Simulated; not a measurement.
# HPtSe2: the cost of one run

Method: DFT PBE+D3(BJ), scalar-relativistic, plane waves, PAW.

The COD entry's cell or inner coordinates are ideal or old and differ from later refinements, so a difference from it is no clean test against experiment.

2 further runs of the same task are left out: 2 set aside as unsound or not needed.

**1. The system as given**

The structure is trigonal, space group P-3m1 (No. 164). The conventional cell has a = 3.724 Å, b = 3.724 Å, c = 5.062 Å, α = 90.00°, β = 90.00°, γ = 120.00°. Around Pt (site symmetry -3m) lie 6 Se at 2.49 Å. Se (site symmetry 3m) is surrounded by 3 Pt at 2.49 Å.

Coordinates:

```
Pt Se
1.0
     3.72400    0.00000    0.00000
    -1.86200    3.22508    0.00000
     0.00000    0.00000    5.06200
Pt Se
1 2
Direct
  0.00000 0.00000 0.00000
  0.33333 0.66667 0.25000
  0.66667 0.33333 0.75000
```

Source of the structure: the Crystallography Open Database.

**8. Plan of the scan**

Atoms count from 1 in the order of the input.

H is moved over the surface cell; relaxed at each place: the height of the adsorbate's atoms; substrate rigid; the origin of the map has the adsorbate above Se3.

- position of H4 along the first surface vector, from above Se3: 6 values from 0.000 to 0.833, periodic
- position of H4 along the second surface vector, from above Se3: 6 values from 0.000 to 0.833, periodic

Relaxed at each point: the height of the adsorbate's atoms; substrate rigid. Points are written as (first, second).

The two vectors of the plane (Å): (3.707, 0.000, 0.000); (-1.853, 3.210, 0.000).

(The set-up runs are not shown.)

**9. Point (0/6, 0/6) of the map's two axes**

The input, input.yaml:

```yaml
crystal:
  lattice:
    - [3.7070357995, 0.0, 0.0]
    - [-1.8535178998, 3.210387175, 0.0]
    - [0.0, 0.0, 18.1490807022]
  atoms:
    - { symbol: Se, position: [0.6666666667, 0.3333333333, 0.220396838] }
    - { symbol: Pt, position: [0.0, 0.0, 0.2933779643] }
    - { symbol: Se, position: [0.3333333333, 0.6666666667, 0.3663590907] }
    - { symbol: H, position: [0.3333333333, 0.6666666667, 0.4501098891], spin: 1.0 }
basis:
  ecutwfc: 420
kpoints:
  mp_grid: { grid: [9, 9, 1] }
hamiltonian:
  xc: pbe
  pseudopotentials: { kind: paw, paw: { folder: soft_1 } }
  dispersion: d3bj
scf:
  occupations: { method: gaussian, width: 0.05 }
output:
  forces: true
  eigenvalues: true
  populations: true
magnetization:
  spin_polarized: true
relax:
  adjacent_minimum: "off"
  f_tol: 0.025
  max_steps: 16
  constraints: [{ sites: [0, 1, 2] }, { sites: [3], fix: xy }]
efield:
  axis: 3
  dipole_correction: true
  ramp_width: 0.04
```

Launch:

```sh
> dft run input.yaml --threads 1 --pin off --max-ram 3072MiB --backend cpu --events-out ev --progress --plain --runs-dir out
```

What time and memory should one allow on 1 thread of AMD EPYC 7R43 (Zen 3), shared host?

About 46 s, with a peak of 0.53 GiB.
